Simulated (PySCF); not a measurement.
# C5H4F2: core binding energies at several levels of theory, part 2 of 4

PySCF 2.14.0. Atoms count from 0. Earlier steps stand in the parts before.

## (5) Core-electron binding energies: PBE0, X2C

Job settings and geometry (Å):

```
{"job": {"kind": "xps", "xc": "PBE0"}, "charge": 0, "multiplicity": 1}
C     -2.177718     0.068509     0.077730
C     -0.902628     0.408993    -0.086533
C      0.140725     1.344000    -0.422938
C      0.509821     0.128145    -0.064654
C      1.605277    -0.825110     0.224573
F      2.796769    -0.294074    -0.109288
F      1.428501    -1.957816    -0.484841
H     -2.449870    -0.937800     0.399823
H     -2.974950     0.788353    -0.114561
H      0.443163     2.342043    -0.733112
H      1.623881    -1.088358     1.298577
```

Level: delta-SCF UKS PBE0, pcX-2 on the ionised atom, pcseg-1 elsewhere, spin-free X2C.

The program printed:

```text
ground state, core basis on atom 0 (C), 149 functions
  cycle   1  E = -392.15289376  |g| = 7.03e-01
  cycle   2  E = -392.03759036  |g| = 1.05e+00
  cycle   3  E = -392.25277487  |g| = 1.11e-01
  cycle   4  E = -392.25511927  |g| = 5.60e-02
  cycle   5  E = -392.25585246  |g| = 1.44e-02
  cycle   6  E = -392.25589929  |g| = 3.05e-03
  cycle   7  E = -392.25590105  |g| = 1.53e-03
  cycle   8  E = -392.25590276  |g| = 1.76e-04
  E(ground) = -392.25563500 Eh
hole in C 1s of atom 0
  cycle   1  E = -381.05505117  |g| = 1.52e+00
  cycle   2  E = -380.57264391  |g| = 1.68e+00
  cycle   3  E = -381.57010440  |g| = 3.43e-01
  cycle   4  E = -381.61033712  |g| = 1.83e-01
  cycle   5  E = -381.62693406  |g| = 3.93e-02
  cycle   6  E = -381.62750487  |g| = 1.14e-02
  cycle   7  E = -381.62757502  |g| = 3.08e-03
  cycle   8  E = -381.62758192  |g| = 2.02e-03
  cycle   9  E = -381.62758569  |g| = 8.56e-04
  cycle  10  E = -381.62758674  |g| = 4.01e-04
  E(ion) = -381.62734219 Eh   <S^2> = 0.7670   hole on atom = 1.000   binding energy = 289.211 eV
ground state, core basis on atom 1 (C), 149 functions
  cycle   1  E = -392.25884763  |g| = 6.10e-02
  cycle   2  E = -392.25870140  |g| = 3.27e-02
  cycle   3  E = -392.25874417  |g| = 2.96e-02
  cycle   4  E = -392.25896230  |g| = 2.50e-03
  cycle   5  E = -392.25896587  |g| = 3.51e-04
  E(ground) = -392.25879290 Eh
hole in C 1s of atom 1
  cycle   1  E = -380.99067869  |g| = 1.52e+00
  cycle   2  E = -380.32220478  |g| = 1.85e+00
  cycle   3  E = -381.49780490  |g| = 3.74e-01
  cycle   4  E = -381.53678190  |g| = 2.08e-01
  cycle   5  E = -381.55824304  |g| = 5.72e-02
  cycle   6  E = -381.55999117  |g| = 1.20e-02
  cycle   7  E = -381.56012501  |g| = 6.67e-03
  cycle   8  E = -381.56019844  |g| = 4.39e-03
  cycle   9  E = -381.56027782  |g| = 2.56e-03
  cycle  10  E = -381.56030569  |g| = 2.09e-03
  cycle  11  E = -381.56031219  |g| = 4.85e-04
  E(ion) = -381.56014062 Eh   <S^2> = 0.7998   hole on atom = 1.000   binding energy = 291.125 eV
ground state, core basis on atom 2 (C), 149 functions
  cycle   1  E = -392.25769766  |g| = 6.06e-02
  cycle   2  E = -392.25758938  |g| = 2.88e-02
  cycle   3  E = -392.25758100  |g| = 2.93e-02
  cycle   4  E = -392.25778548  |g| = 4.50e-03
  cycle   5  E = -392.25779103  |g| = 2.66e-04
  E(ground) = -392.25763626 Eh
hole in C 1s of atom 2
  cycle   1  E = -380.97363006  |g| = 1.52e+00
  cycle   2  E = -380.00020890  |g| = 1.97e+00
  cycle   3  E = -381.41542041  |g| = 5.09e-01
  cycle   4  E = -381.50440333  |g| = 2.89e-01
  cycle   5  E = -381.54968735  |g| = 7.90e-02
  cycle   6  E = -381.55253975  |g| = 2.21e-02
  cycle   7  E = -381.55291835  |g| = 7.68e-03
  cycle   8  E = -381.55305466  |g| = 5.60e-03
  cycle   9  E = -381.55316769  |g| = 3.92e-03
  cycle  10  E = -381.55327673  |g| = 2.15e-03
  cycle  11  E = -381.55328988  |g| = 8.96e-04
  cycle  12  E = -381.55329339  |g| = 5.92e-04
  cycle  13  E = -381.55329399  |g| = 3.18e-04
  E(ion) = -381.55312997 Eh   <S^2> = 0.8507   hole on atom = 1.000   binding energy = 291.284 eV
ground state, core basis on atom 3 (C), 149 functions
  cycle   1  E = -392.25977235  |g| = 6.23e-02
  cycle   2  E = -392.25946042  |g| = 4.35e-02
  cycle   3  E = -392.25961327  |g| = 3.55e-02
  cycle   4  E = -392.25991727  |g| = 1.13e-03
  cycle   5  E = -392.25991837  |g| = 2.47e-04
  E(ground) = -392.25979406 Eh
hole in C 1s of atom 3
  cycle   1  E = -380.97640594  |g| = 1.53e+00
  cycle   2  E = -379.88660749  |g| = 2.07e+00
  cycle   3  E = -381.41065165  |g| = 5.30e-01
  cycle   4  E = -381.50576990  |g| = 2.93e-01
  cycle   5  E = -381.55022715  |g| = 7.34e-02
  cycle   6  E = -381.55259426  |g| = 2.35e-02
  cycle   7  E = -381.55298743  |g| = 7.69e-03
  cycle   8  E = -381.55312432  |g| = 5.32e-03
  cycle   9  E = -381.55323310  |g| = 4.00e-03
  cycle  10  E = -381.55333331  |g| = 2.05e-03
  cycle  11  E = -381.55335033  |g| = 8.03e-04
  cycle  12  E = -381.55335265  |g| = 5.09e-04
  cycle  13  E = -381.55335394  |g| = 3.17e-04
  E(ion) = -381.55326333 Eh   <S^2> = 0.8462   hole on atom = 1.000   binding energy = 291.340 eV
ground state, core basis on atom 4 (C), 149 functions
  cycle   1  E = -392.26345544  |g| = 6.52e-02
  cycle   2  E = -392.26338639  |g| = 3.76e-02
  cycle   3  E = -392.26356550  |g| = 2.22e-02
  cycle   4  E = -392.26365834  |g| = 4.45e-03
  cycle   5  E = -392.26366138  |g| = 7.33e-04
  cycle   6  E = -392.26366284  |g| = 1.57e-04
  E(ground) = -392.26341348 Eh
hole in C 1s of atom 4
  cycle   1  E = -380.85126213  |g| = 1.51e+00
  cycle   2  E = -376.78434828  |g| = 3.05e+00
  cycle   3  E = -381.09015632  |g| = 7.42e-01
  cycle   4  E = -381.32856708  |g| = 3.91e-01
  cycle   5  E = -381.38384085  |g| = 1.17e-01
  cycle   6  E = -381.38832092  |g| = 7.01e-02
  cycle   7  E = -381.39068589  |g| = 1.15e-02
  cycle   8  E = -381.39074053  |g| = 4.40e-03
  cycle   9  E = -381.39075193  |g| = 2.32e-03
  cycle  10  E = -381.39075574  |g| = 1.13e-03
  cycle  11  E = -381.39075675  |g| = 5.49e-04
  cycle  12  E = -381.39075719  |g| = 2.74e-04
  E(ion) = -381.39051981 Eh   <S^2> = 0.7657   hole on atom = 1.000   binding energy = 295.867 eV
ground state, core basis on atom 5 (F), 149 functions
  cycle   1  E = -392.30535149  |g| = 1.11e-01
  cycle   2  E = -392.30513611  |g| = 5.26e-02
  cycle   3  E = -392.30516002  |g| = 5.01e-02
  cycle   4  E = -392.30554322  |g| = 5.81e-03
  cycle   5  E = -392.30554937  |g| = 6.77e-04
  cycle   6  E = -392.30554949  |g| = 1.82e-04
  E(ground) = -392.30554560 Eh
hole in F 1s of atom 5
  cycle   1  E = -365.94993711  |g| = 2.59e+00
  cycle   2  E = -364.49953653  |g| = 2.51e+00
  cycle   3  E = -366.16334671  |g| = 1.12e+00
  cycle   4  E = -366.79997851  |g| = 3.61e-01
  cycle   5  E = -366.82666217  |g| = 2.13e-01
  cycle   6  E = -366.84789704  |g| = 6.81e-02
  cycle   7  E = -366.84995145  |g| = 1.82e-02
  cycle   8  E = -366.85008486  |g| = 3.99e-03
  cycle   9  E = -366.85009231  |g| = 1.80e-03
  cycle  10  E = -366.85009334  |g| = 3.85e-04
  E(ion) = -366.85019089 Eh   <S^2> = 0.7556   hole on atom = 1.000   binding energy = 692.675 eV
```

Wall time 85 s (1 thread of Arm Neoverse N1, shared host); peak memory 0.56 GiB.

The holes in one table. −ε is the ground-state orbital energy:

| hole | stands for | environment | ΔSCF (eV) | −ε (eV) | ⟨S²⟩ |
| --- | --- | --- | --- | --- | --- |
| C1s on C0 | C0 | terminal =CH2 carbon | 289.21 | 277.8 | 0.767 |
| C1s on C1 | C1 | fully substituted alkene carbon | 291.13 | 279.6 | 0.800 |
| C1s on C2 | C2 | alkene CH | 291.28 (doubtful) | 280.1 | 0.851 |
| C1s on C3 | C3 | fully substituted alkene carbon | 291.34 | 280.1 | 0.846 |
| C1s on C4 | C4 | allylic sp3 CH bonded to 2 F | 295.87 | 283.6 | 0.766 |
| F1s on F5 | F5, F6 | fluorine of a CF2 group | 692.68 | 675.4 | 0.756 |

Each hole run stands for the others of its class of like atoms.

Doubtful: the ion did not converge, its hole moved, or its ⟨S²⟩ is well above 0.75.

## (6) Core holes by ΔSCF: PBE, X2C

Same as in step 5 but for these lines:

```diff
@@ -1,2 +1,2 @@
-{"job": {"kind": "xps", "xc": "PBE0"}, "charge": 0, "multiplicity": 1}
+{"job": {"kind": "xps", "xc": "PBE"}, "charge": 0, "multiplicity": 1}
 C     -2.177718     0.068509     0.077730
```

With the program's defaults for keys left out, this is: delta-SCF UKS PBE, pcX-2 on the ionised atom, pcseg-1 elsewhere, spin-free X2C.

The program printed:

```text
ground state, core basis on atom 0 (C), 149 functions
  cycle   1  E = -392.13539920  |g| = 7.34e-01
  cycle   2  E = -391.75935041  |g| = 1.47e+00
  cycle   3  E = -392.22585206  |g| = 3.02e-01
  cycle   4  E = -392.24913615  |g| = 9.84e-02
  cycle   5  E = -392.25089332  |g| = 5.00e-02
  cycle   6  E = -392.25151980  |g| = 1.52e-02
  cycle   7  E = -392.25157403  |g| = 4.30e-03
  cycle   8  E = -392.25158025  |g| = 1.13e-03
  cycle   9  E = -392.25158044  |g| = 3.15e-04
  E(ground) = -392.25120752 Eh
hole in C 1s of atom 0
  cycle   1  E = -381.06383693  |g| = 1.53e+00
  cycle   2  E = -379.93781768  |g| = 2.10e+00
  cycle   3  E = -381.50837677  |g| = 4.98e-01
  cycle   4  E = -381.56092421  |g| = 3.84e-01
  cycle   5  E = -381.63317375  |g| = 8.01e-02
  cycle   6  E = -381.63539533  |g| = 3.15e-02
  cycle   7  E = -381.63586002  |g| = 6.45e-03
  cycle   8  E = -381.63587152  |g| = 3.22e-03
  cycle   9  E = -381.63587614  |g| = 8.21e-04
  cycle  10  E = -381.63587735  |g| = 3.44e-04
  E(ion) = -381.63553882 Eh   <S^2> = 0.7632   hole on atom = 1.000   binding energy = 288.867 eV
ground state, core basis on atom 1 (C), 149 functions
  cycle   1  E = -392.25359973  |g| = 7.56e-02
  cycle   2  E = -392.25297828  |g| = 5.52e-02
  cycle   3  E = -392.25278848  |g| = 6.08e-02
  cycle   4  E = -392.25373126  |g| = 1.04e-02
  cycle   5  E = -392.25376057  |g| = 1.23e-03
  cycle   6  E = -392.25376134  |g| = 5.99e-04
  cycle   7  E = -392.25376286  |g| = 1.86e-04
  E(ground) = -392.25352008 Eh
hole in C 1s of atom 1
  cycle   1  E = -381.00446991  |g| = 1.53e+00
  cycle   2  E = -379.58418806  |g| = 2.31e+00
  cycle   3  E = -381.43555652  |g| = 5.46e-01
  cycle   4  E = -381.45054638  |g| = 4.63e-01
  cycle   5  E = -381.56199301  |g| = 1.45e-01
  cycle   6  E = -381.57303076  |g| = 3.50e-02
  cycle   7  E = -381.57341512  |g| = 1.97e-02
  cycle   8  E = -381.57356349  |g| = 6.55e-03
  cycle   9  E = -381.57358383  |g| = 3.83e-03
  cycle  10  E = -381.57359199  |g| = 1.01e-03
  cycle  11  E = -381.57359398  |g| = 3.69e-04
  E(ion) = -381.57335679 Eh   <S^2> = 0.7749   hole on atom = 1.000   binding energy = 290.622 eV
ground state, core basis on atom 2 (C), 149 functions
  cycle   1  E = -392.25267977  |g| = 7.52e-02
  cycle   2  E = -392.25213468  |g| = 5.11e-02
  cycle   3  E = -392.25154472  |g| = 6.98e-02
  cycle   4  E = -392.25276545  |g| = 1.22e-02
  cycle   5  E = -392.25279877  |g| = 1.06e-03
  cycle   6  E = -392.25279976  |g| = 2.79e-04
  E(ground) = -392.25257183 Eh
hole in C 1s of atom 2
  cycle   1  E = -380.98577795  |g| = 1.53e+00
  cycle   2  E = -379.11565863  |g| = 2.42e+00
  cycle   3  E = -381.30073408  |g| = 6.91e-01
  cycle   4  E = -381.25424481  |g| = 6.69e-01
  cycle   5  E = -381.54941228  |g| = 1.67e-01
  cycle   6  E = -381.55666030  |g| = 1.31e-01
  cycle   7  E = -381.56516993  |g| = 2.86e-02
  cycle   8  E = -381.56552739  |g| = 8.76e-03
  cycle   9  E = -381.56556629  |g| = 4.50e-03
  cycle  10  E = -381.56558102  |g| = 2.19e-03
  cycle  11  E = -381.56558810  |g| = 1.31e-03
  cycle  12  E = -381.56558894  |g| = 8.28e-04
  cycle  13  E = -381.56559004  |g| = 3.30e-04
  E(ion) = -381.56534771 Eh   <S^2> = 0.8144   hole on atom = 1.000   binding energy = 290.814 eV
ground state, core basis on atom 3 (C), 149 functions
  cycle   1  E = -392.25431418  |g| = 7.70e-02
  cycle   2  E = -392.25304838  |g| = 7.55e-02
  cycle   3  E = -392.25315336  |g| = 7.24e-02
  cycle   4  E = -392.25450290  |g| = 3.62e-03
  cycle   5  E = -392.25450497  |g| = 6.50e-04
  cycle   6  E = -392.25450547  |g| = 4.12e-04
  E(ground) = -392.25432407 Eh
hole in C 1s of atom 3
  cycle   1  E = -380.98807488  |g| = 1.54e+00
  cycle   2  E = -378.89000028  |g| = 2.57e+00
  cycle   3  E = -381.29475096  |g| = 7.17e-01
  cycle   4  E = -381.26224712  |g| = 6.71e-01
  cycle   5  E = -381.54548633  |g| = 1.82e-01
  cycle   6  E = -381.55924925  |g| = 1.14e-01
  cycle   7  E = -381.56444270  |g| = 1.89e-02
  cycle   8  E = -381.56460151  |g| = 9.32e-03
  cycle   9  E = -381.56464303  |g| = 4.02e-03
  cycle  10  E = -381.56465723  |g| = 1.98e-03
  cycle  11  E = -381.56466372  |g| = 9.70e-04
  cycle  12  E = -381.56466546  |g| = 7.86e-04
  cycle  13  E = -381.56466359  |g| = 1.46e-04
  E(ion) = -381.56452373 Eh   <S^2> = 0.8124   hole on atom = 1.000   binding energy = 290.884 eV
ground state, core basis on atom 4 (C), 149 functions
  cycle   1  E = -392.25827024  |g| = 8.05e-02
  cycle   2  E = -392.25779303  |g| = 6.33e-02
  cycle   3  E = -392.25821464  |g| = 4.15e-02
  cycle   4  E = -392.25850404  |g| = 1.12e-02
  cycle   5  E = -392.25853720  |g| = 2.68e-03
  cycle   6  E = -392.25853817  |g| = 4.77e-04
  E(ground) = -392.25820446 Eh
hole in C 1s of atom 4
  cycle   1  E = -380.86885526  |g| = 1.52e+00
  cycle   2  E = -372.46843939  |g| = 3.88e+00
  cycle   3  E = -380.71167618  |g| = 1.17e+00
  cycle   4  E = -381.26144130  |g| = 6.18e-01
  cycle   5  E = -381.38336186  |g| = 2.38e-01
  cycle   6  E = -381.39184522  |g| = 1.96e-01
  cycle   7  E = -381.41172381  |g| = 3.93e-02
  cycle   8  E = -381.41237367  |g| = 1.77e-02
  cycle   9  E = -381.41249086  |g| = 6.40e-03
  cycle  10  E = -381.41250978  |g| = 1.31e-03
  cycle  11  E = -381.41251028  |g| = 6.12e-04
  cycle  12  E = -381.41251085  |g| = 2.81e-04
  E(ion) = -381.41219051 Eh   <S^2> = 0.7638   hole on atom = 1.000   binding energy = 295.135 eV
ground state, core basis on atom 5 (F), 149 functions
  cycle   1  E = -392.30019632  |g| = 1.40e-01
  cycle   2  E = -392.29923821  |g| = 9.05e-02
  cycle   3  E = -392.29886204  |g| = 9.84e-02
  cycle   4  E = -392.30035567  |g| = 2.38e-02
  cycle   5  E = -392.30049981  |g| = 1.42e-03
  cycle   6  E = -392.30050131  |g| = 9.23e-04
  cycle   7  E = -392.30050076  |g| = 9.20e-05
  E(ground) = -392.30044656 Eh
hole in F 1s of atom 5
  cycle   1  E = -365.95349735  |g| = 2.61e+00
  cycle   2  E = -363.99512684  |g| = 2.84e+00
  cycle   3  E = -365.83918418  |g| = 1.35e+00
  cycle   4  E = -366.68629316  |g| = 6.09e-01
  cycle   5  E = -366.75985857  |g| = 4.20e-01
  cycle   6  E = -366.84526014  |g| = 1.61e-01
  cycle   7  E = -366.85689174  |g| = 5.43e-02
  cycle   8  E = -366.85817536  |g| = 1.34e-02
  cycle   9  E = -366.85822578  |g| = 9.41e-03
  cycle  10  E = -366.85826246  |g| = 1.72e-03
  cycle  11  E = -366.85826444  |g| = 8.08e-04
  cycle  12  E = -366.85826467  |g| = 9.12e-05
  E(ion) = -366.85835265 Eh   <S^2> = 0.7547   hole on atom = 1.000   binding energy = 692.315 eV
```

Run time: 43 s. Hardware: 1 thread of Arm Neoverse N1, shared host; peak memory 0.56 GiB.

Binding energies by hole, beside the orbital energy of the ground state; the difference holds orbital relaxation and, for a density functional, its self-interaction error:

| hole | stands for | environment | ΔSCF (eV) | −ε (eV) | ⟨S²⟩ |
| --- | --- | --- | --- | --- | --- |
| C1s on C0 | C0 | terminal =CH2 carbon | 288.87 | 268.5 | 0.763 |
| C1s on C1 | C1 | fully substituted alkene carbon | 290.62 | 270.2 | 0.775 |
| C1s on C2 | C2 | alkene CH | 290.81 | 270.7 | 0.814 |
| C1s on C3 | C3 | fully substituted alkene carbon | 290.88 | 270.7 | 0.812 |
| C1s on C4 | C4 | allylic sp3 CH bonded to 2 F | 295.14 | 274.1 | 0.764 |
| F1s on F5 | F5, F6 | fluorine of a CF2 group | 692.31 | 661.3 | 0.755 |

Each hole run stands for the others of its class of like atoms.

(Continued in part 3 of 4.)
